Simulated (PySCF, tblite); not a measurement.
# C4H10P2SSe: geometry, infrared bands and NMR shifts

Aim: predict the infrared bands and NMR shifts of C4H10P2SSe (`PP1(=[Se])CCSCC1`).

Computed with tblite 0.8.0 and PySCF 2.14.0, with density-fitted response routines of our own, on a single molecule in the gas phase. Atoms count from 0, in the outputs and in this text.

### Step 1. The starting structure

18 atoms, charge 0, multiplicity 1; geometry from: force field or distance geometry start.

Bonds of the start (Å): P0–P1 2.15, P1–Se2 2.05, P1–C3 1.81, C3–C4 1.51, C4–S5 1.80, S5–C6 1.78, C6–C7 1.49, C7–P1 1.80, P0–H8 1.46, P0–H9 1.44, C3–H10 1.11, C3–H11 1.12, C4–H12 1.12, C4–H13 1.09, C6–H14 1.12, C6–H15 1.11, C7–H16 1.12, C7–H17 1.11.

### Step 2. Optimising the geometry with GFN2-xTB

What the job is given:

```
{"job": {"kind": "relax", "xc": "GFN2-xTB", "basis": "xTB"}, "charge": 0, "multiplicity": 1}
P      2.076300    -1.817900     0.269100
P      0.453400    -0.672100    -0.564300
Se    -0.056600    -1.692400    -2.266700
C     -1.084000    -0.813300     0.383500
C     -2.121900    -0.197400    -0.530400
S     -1.790900     1.569700    -0.538800
C     -0.105900     2.038200    -0.220500
C      0.961500     1.049300    -0.533600
H      3.267200    -0.977900     0.183700
H      2.364000    -3.008900    -0.488000
H     -1.323200    -1.862800     0.651500
H     -1.029200    -0.237400     1.343800
H     -1.835000    -0.552300    -1.548400
H     -3.144200    -0.476200    -0.282200
H      0.004600     2.307400     0.863800
H      0.138600     2.975800    -0.761500
H      1.481600     1.253000    -1.499500
H      1.735000     1.121500     0.262000
```

Command:

```bash
$ OMP_NUM_THREADS=1 python probes_run.py task.json out
```

The driver reads the jobs from task.json and runs them one after another.

What it wrote:

```text
step      E/eV     max force
  0    -682.56142    2.845
  1    -683.06805    2.149
  2    -683.53555    1.428
  3    -683.74887    1.013
  4    -683.88124    0.939
  5    -683.94924    0.701
  6    -684.00629    0.586
  7    -684.04629    0.493
  8    -684.08833    0.632
  9    -684.11290    0.419
 10    -684.13355    0.315
 11    -684.15482    0.340
 12    -684.17171    0.393
 13    -684.18491    0.343
 14    -684.19794    0.281
 15    -684.21291    0.428
 16    -684.22916    0.398
 17    -684.24163    0.264
 18    -684.25024    0.210
 19    -684.26075    0.316
 20    -684.27744    0.487
 21    -684.29901    0.505
 22    -684.32052    0.486
 23    -684.33892    0.340
 24    -684.35132    0.286
 25    -684.36321    0.326
 26    -684.37814    0.324
 27    -684.39216    0.309
 28    -684.40281    0.271
 29    -684.41130    0.341
 30    -684.41786    0.260
 31    -684.42357    0.209
 32    -684.42893    0.174
 33    -684.43523    0.205
 34    -684.43808    0.182
 35    -684.44221    0.156
 36    -684.44523    0.174
 37    -684.44855    0.141
 38    -684.45090    0.121
 39    -684.45231    0.071
 40    -684.45310    0.069
 41    -684.45371    0.053
 42    -684.45430    0.053
 43    -684.45489    0.052
 44    -684.45551    0.065
 45    -684.45617    0.076
 46    -684.45688    0.072
 47    -684.45763    0.062
 48    -684.45845    0.067
 49    -684.45931    0.067
 50    -684.46005    0.072
 51    -684.46064    0.062
 52    -684.46124    0.056
 53    -684.46211    0.072
 54    -684.46343    0.096
 55    -684.46487    0.089
 56    -684.46592    0.059
 57    -684.46642    0.059
 58    -684.46683    0.050
 59    -684.46743    0.055
 60    -684.46818    0.053
 61    -684.46866    0.067
 62    -684.46899    0.069
 63    -684.46944    0.063
 64    -684.47010    0.065
 65    -684.47076    0.069
 66    -684.47116    0.050
 67    -684.47142    0.042
 68    -684.47159    0.033
 69    -684.47183    0.040
 70    -684.47202    0.047
 71    -684.47222    0.035
 72    -684.47236    0.031
 73    -684.47254    0.030
 74    -684.47274    0.038
 75    -684.47296    0.043
 76    -684.47320    0.047
 77    -684.47348    0.042
 78    -684.47381    0.042
 79    -684.47417    0.056
 80    -684.47446    0.048
 81    -684.47464    0.029
 82    -684.47477    0.023
 83    -684.47490    0.029
 84    -684.47504    0.037
 85    -684.47517    0.028
 86    -684.47527    0.030
 87    -684.47537    0.027
 88    -684.47549    0.030
 89    -684.47559    0.027
 90    -684.47570    0.024
 91    -684.47580    0.025
 92    -684.47592    0.026
 93    -684.47603    0.028
 94    -684.47611    0.016
 95    -684.47616    0.017
 96    -684.47620    0.017
 97    -684.47628    0.029
 98    -684.47640    0.036
 99    -684.47654    0.032
100    -684.47668    0.031
101    -684.47679    0.034
102    -684.47692    0.037
103    -684.47708    0.041
104    -684.47729    0.036
105    -684.47756    0.047
106    -684.47803    0.068
107    -684.47898    0.119
108    -684.48082    0.212
109    -684.48379    0.247
110    -684.46348    0.808
111    -684.49205    0.199
112    -684.49690    0.179
113    -684.50086    0.424
114    -684.50779    0.204
115    -684.51564    0.232
116    -684.53740    0.396
117    -684.55026    0.285
118    -684.52617    0.831
119    -684.56140    0.241
120    -684.56750    0.251
121    -684.57292    0.171
122    -684.57997    0.268
123    -684.58529    0.222
124    -684.58970    0.136
125    -684.59244    0.125
126    -684.59453    0.102
127    -684.59603    0.067
128    -684.59693    0.080
129    -684.59749    0.077
130    -684.59794    0.051
131    -684.59835    0.051
132    -684.59870    0.032
133    -684.59907    0.029
134    -684.59922    0.025
135    -684.59940    0.026
136    -684.59950    0.021
137    -684.59959    0.020
138    -684.59966    0.023
139    -684.59973    0.021
140    -684.59977    0.018
141    -684.59981    0.017
142    -684.59986    0.014
143    -684.59992    0.018
144    -684.59998    0.018
145    -684.60004    0.019
146    -684.60009    0.020
147    -684.60016    0.019
148    -684.60023    0.018
149    -684.60031    0.021
150    -684.60038    0.019
151    -684.60043    0.020
152    -684.60049    0.017
153    -684.60055    0.015
154    -684.60060    0.016
155    -684.60064    0.015
156    -684.60067    0.013
157    -684.60071    0.012
158    -684.60073    0.010
```

Hardware: 1 thread of Arm Neoverse V2, shared host.

Along the way: (not every step is listed)

```csv
step,energy from step 0 (eV),largest force (eV/Å)
0,0.0000,2.8448
1,-0.5066,2.1493
2,-0.9741,1.4278
3,-1.1875,1.0134
4,-1.3198,0.9389
5,-1.3878,0.7011
6,-1.4449,0.5861
7,-1.4849,0.4929
8,-1.5269,0.6315
22,-1.7591,0.4855
36,-1.8838,0.1740
50,-1.8986,0.0719
64,-1.9087,0.0645
78,-1.9124,0.0423
92,-1.9145,0.0258
106,-1.9166,0.0679
120,-2.0061,0.2513
134,-2.0378,0.0255
148,-2.0388,0.0179
153,-2.0391,0.0147
154,-2.0392,0.0156
155,-2.0392,0.0145
156,-2.0393,0.0135
157,-2.0393,0.0117
158,-2.0393,0.0098
```

Distances of close pairs at the start and the end, largest changes first:

```csv
bond,before (Å),after (Å),change (Å)
P0–H8,1.460,1.391,-0.069
P1–C7,1.795,1.849,+0.054
P1–Se2,2.049,2.102,+0.052
S5–C6,1.778,1.827,+0.050
P0–H9,1.440,1.392,-0.048
P1–C3,1.812,1.854,+0.042
P0–P1,2.154,2.195,+0.041
C6–H14,1.123,1.095,-0.028
```

The end geometry stands in the next job.

### Step 3. Harmonic vibrations with GFN2-xTB

What the job is given:

```
{"job": {"kind": "ir", "xc": "GFN2-xTB", "basis": "xTB"}, "charge": 0, "multiplicity": 1}
P      2.041824    -1.067901     0.944646
P      0.634443    -0.779419    -0.715180
Se     0.827507    -1.928663    -2.464028
C     -1.022331    -0.957508     0.097476
C     -1.987698     0.016484    -0.547115
S     -1.740316     1.722453     0.051349
C      0.084017     1.808040     0.111703
C      0.733062     1.041240    -1.020172
H      3.090396    -1.280245     0.055659
H      1.731607    -2.424487     0.988665
H     -1.349529    -1.987138    -0.078720
H     -0.944673    -0.793696     1.176603
H     -1.879857    -0.000023    -1.635323
H     -3.022908    -0.215985    -0.296028
H      0.419867     1.424834     1.080819
H      0.316173     2.871905     0.056740
H      0.263552     1.260754    -1.983182
H      1.796107     1.295674    -1.100329
```

What it wrote:

```text
mode    cm-1     km/mol
  1      51.4      5.59
  2     108.6      4.48
  3     113.5      2.75
  4     124.0      5.30
  5     146.3     10.16
  6     158.8      0.26
  7     221.8      4.00
  8     250.5      2.07
  9     265.3      0.67
 10     343.1      0.54
 11     387.9      1.99
 12     451.0     10.59
 13     522.0     57.93
 14     650.1      9.76
 15     664.1     51.42
 16     677.2     19.87
 17     687.9     16.38
 18     724.2     15.20
 19     743.5     49.68
 20     817.2     24.39
 21     835.8     62.28
 22     876.0     38.93
 23     904.4      8.81
 24    1040.2      2.59
 25    1048.1      4.83
 26    1059.2      4.51
 27    1061.0     13.60
 28    1093.8      5.87
 29    1112.5      6.52
 30    1146.7      2.42
 31    1233.2      5.20
 32    1237.6      2.51
 33    1249.8      9.51
 34    1252.5      6.02
 35    1408.2      1.83
 36    1418.2     12.66
 37    1447.5      3.55
 38    1449.7      3.02
 39    2287.9     52.76
 40    2336.3     47.62
 41    2915.1      4.43
 42    2918.1     27.42
 43    2931.4      5.91
 44    2936.4      5.74
 45    2938.6     14.02
 46    2952.2     11.78
 47    2992.4      8.32
 48    2994.6      8.00
```

Which atoms move in the most intense modes:

```csv
cm⁻¹,km/mol,atoms
522,57.9,P1 64 %
664,51.4,"P1 16 %, C3 15 %, C6 15 %, S5 14 %"
744,49.7,"H8 66 %, P1 13 %"
836,62.3,"H10 20 %, C3 20 %, H11 15 %"
876,38.9,"H12 13 %, H13 11 %, H14 11 %, C4 11 %"
2288,52.8,"H9 62 %, H8 35 %"
2336,47.6,"H8 62 %, H9 35 %"
2918,27.4,"H17 53 %, H14 38 %"
```

### Step 4. Nuclear shieldings: PBE0/pcSseg-1

Same as in step 3 but for these lines:

```diff
@@ -1,2 +1,2 @@
-{"job": {"kind": "ir", "xc": "GFN2-xTB", "basis": "xTB"}, "charge": 0, "multiplicity": 1}
+{"job": {"kind": "nmr", "xc": "PBE0", "basis": "pcSseg-1"}, "charge": 0, "multiplicity": 1}
 P      2.041824    -1.067901     0.944646
```

With the program's defaults for keys left out, this is: GIAO PBE0/pcSseg-1 NMR shielding, non-relativistic, gas phase.

What it wrote:

```text
coarse grid: 71912 points
cycle   1  E = -3639.6753040789  dE =  1.927e-02  |g| = 7.088e-01  |ddm| = 4.196e+00
cycle   2  E = -3639.6490290568  dE =  2.628e-02  |g| = 5.246e-01  |ddm| = 1.703e+00
cycle   3  E = -3639.7037802020  dE = -5.475e-02  |g| = 3.017e-01  |ddm| = 1.453e+00
cycle   4  E = -3639.7294299602  dE = -2.565e-02  |g| = 4.773e-02  |ddm| = 5.035e-01
cycle   5  E = -3639.7297417503  dE = -3.118e-04  |g| = 1.977e-02  |ddm| = 6.882e-02
cycle   6  E = -3639.7298453986  dE = -1.036e-04  |g| = 3.240e-03  |ddm| = 2.792e-02
cycle   7  E = -3639.7298473139  dE = -1.915e-06  |g| = 1.202e-03  |ddm| = 4.042e-03
final grid: 147224 points
cycle   8  E = -3639.7298493911  dE =  2.195e-08  |g| = 1.421e-03  |ddm| = 3.968e-03
cycle   9  E = -3639.7298490854  dE =  3.057e-07  |g| = 1.798e-03  |ddm| = 3.127e-03
cycle  10  E = -3639.7298498836  dE = -7.982e-07  |g| = 1.588e-04  |ddm| = 1.803e-03
cycle  11  E = -3639.7298498900  dE = -6.366e-09  |g| = 2.498e-05  |ddm| = 2.297e-04
cycle  12  E = -3639.7298498901  dE = -1.382e-10  |g| = 8.481e-06  |ddm| = 4.507e-05
converged SCF energy = -3639.7298498901

GIAO shielding tensors (ppm)
atom      isotropic    diamagn.    paramagn.     s11        s22        s33       span
  0 P      452.297     966.201    -513.905    343.780    421.188    591.923    248.143
  1 P      285.481     963.794    -678.313    180.206    235.035    441.201    260.995
  2 Se    1892.135    3000.019   -1107.884   1579.138   1881.267   2215.999    636.861
  3 C      144.375     254.340    -109.965    122.624    144.830    165.671     43.047
  4 C      162.251     249.848     -87.597    147.669    163.544    175.540     27.871
  5 S      508.829    1054.250    -545.421    391.403    473.789    661.294    269.891
  6 C      160.421     250.064     -89.642    147.396    163.168    170.700     23.304
  7 C      146.210     254.764    -108.554    124.554    145.934    168.143     43.589
  8 H       28.859      29.146      -0.287     23.933     27.702     34.943     11.010
  9 H       28.629      28.997      -0.368     24.575     27.389     33.922      9.346
 10 H       29.454      30.972      -1.518     24.837     28.665     34.861     10.024
 11 H       29.407      31.214      -1.807     25.928     28.221     34.073      8.145
 12 H       28.303      30.113      -1.810     23.757     27.650     33.504      9.747
 13 H       29.142      28.908       0.234     22.763     26.764     37.900     15.138
 14 H       28.755      30.108      -1.353     24.069     27.810     34.386     10.318
 15 H       29.109      28.864       0.245     22.981     26.643     37.702     14.721
 16 H       29.431      31.108      -1.677     25.848     29.095     33.351      7.503
 17 H       29.302      30.955      -1.652     25.234     28.266     34.408      9.174
```

Wall time 63 s (1 thread of Arm Neoverse V2, shared host); peak memory 1.1 GiB.

The references, computed at this level on geometries of the same kind, shield at (ppm): 1H TMS 31.72, 13C TMS 186.9, 31P H3PO4 318.4, 77Se Me2Se 1758, 33S CS2 504. Their shielding less the atom's gives the shift. The references are single molecules in the gas phase, so shifts against H2O, NH3, PH3, H3PO4 or CFCl3 are not on the usual liquid scales and can be off by tens of ppm. Atoms listed in one row are averaged.

```csv
atoms,environment,σ (ppm),δ (ppm)
"C3, C7",sp3 CH2 bonded to P,145.3,41.6
"C4, C6",sp3 CH2 bonded to S,161.3,25.6
"H12, H15",hydrogen on an sp3 CH2 bonded to S,28.71,3.01
"H8, H9",hydrogen on a phosphorus bonded to P,28.74,2.97
"H13, H14",hydrogen on an sp3 CH2 bonded to S,28.95,2.77
"H11, H17",hydrogen on an sp3 CH2 bonded to P,29.35,2.36
"H10, H16",hydrogen on an sp3 CH2 bonded to P,29.44,2.27
P1,"phosphorus bonded to 2 C, P, Se, in a 6-membered ring",285.5,32.9
P0,"phosphorus bonded to P, 2 H",452.3,-133.9
Se2,selenium bonded to P,1892,-134
S5,sulfide sulfur,509,-5
```

The run also stored atomic charges by several schemes (e):

```csv
atoms,Mulliken,IAO,Hirshfeld,ESP fit
P0,0.02,-0.03,0.06,-0.14
P1,0.15,0.81,0.27,-0.04
Se2,-0.38,-0.56,-0.31,-0.28
"C3, C7",-0.35,-0.47,-0.11,-0.42
"C4, C6",-0.34,-0.34,-0.07,-0.12
S5,0.00,0.06,-0.02,-0.23
```

Mayer bond orders: P0–P1 0.93, P1–Se2 1.52, P1–C3 0.86, C3–C4 1.02, C4–S5 1.00, S5–C6 1.00, C6–C7 0.99, C7–P1 0.87.

Ring of atoms P1, C3, C4, S5, C6, C7: NICS(0) -5.2, NICS(1) -3.5, NICS(1)zz 2.5 ppm (means of both faces).

### Step 5. What came out

```
                                                               quantity                             value
                              strongest single infrared mode (GFN2-xTB)               836 cm⁻¹, 62 km/mol
                                           zero-point energy (GFN2-xTB)                     81.8 kcal/mol
13C shifts against TMS (PBE0/pcSseg-1, means over atoms taken as alike)                    41.6, 25.6 ppm
 1H shifts against TMS (PBE0/pcSseg-1, means over atoms taken as alike)  3.01, 2.97, 2.77, 2.36, 2.27 ppm
                               31P shifts against H3PO4 (PBE0/pcSseg-1)                  32.9, -133.9 ppm
                              77Se shifts against Me2Se (PBE0/pcSseg-1)                          -134 ppm
                                 33S shifts against CS2 (PBE0/pcSseg-1)                            -5 ppm
```

In words: Over 158 steps the energy fell by 2.039 eV; of the close pairs, P0–H8 changed most, 1.460 to 1.391 Å. All 48 modes are real, so the xTB geometry is a minimum. The strongest single mode, at 836 cm⁻¹, is spread over several atoms, H10, C3, H11 among them. Unscaled tight-binding wavenumbers are off by several per cent, some by more. Its intensities can rank the bands wrongly. At PBE0/pcSseg-1: The widest tensor belongs to Se2: span 637 ppm, with a paramagnetic part of -1108 ppm. Spin-orbit coupling is left out, which matters for shieldings and couplings at and beside the heavy atoms.
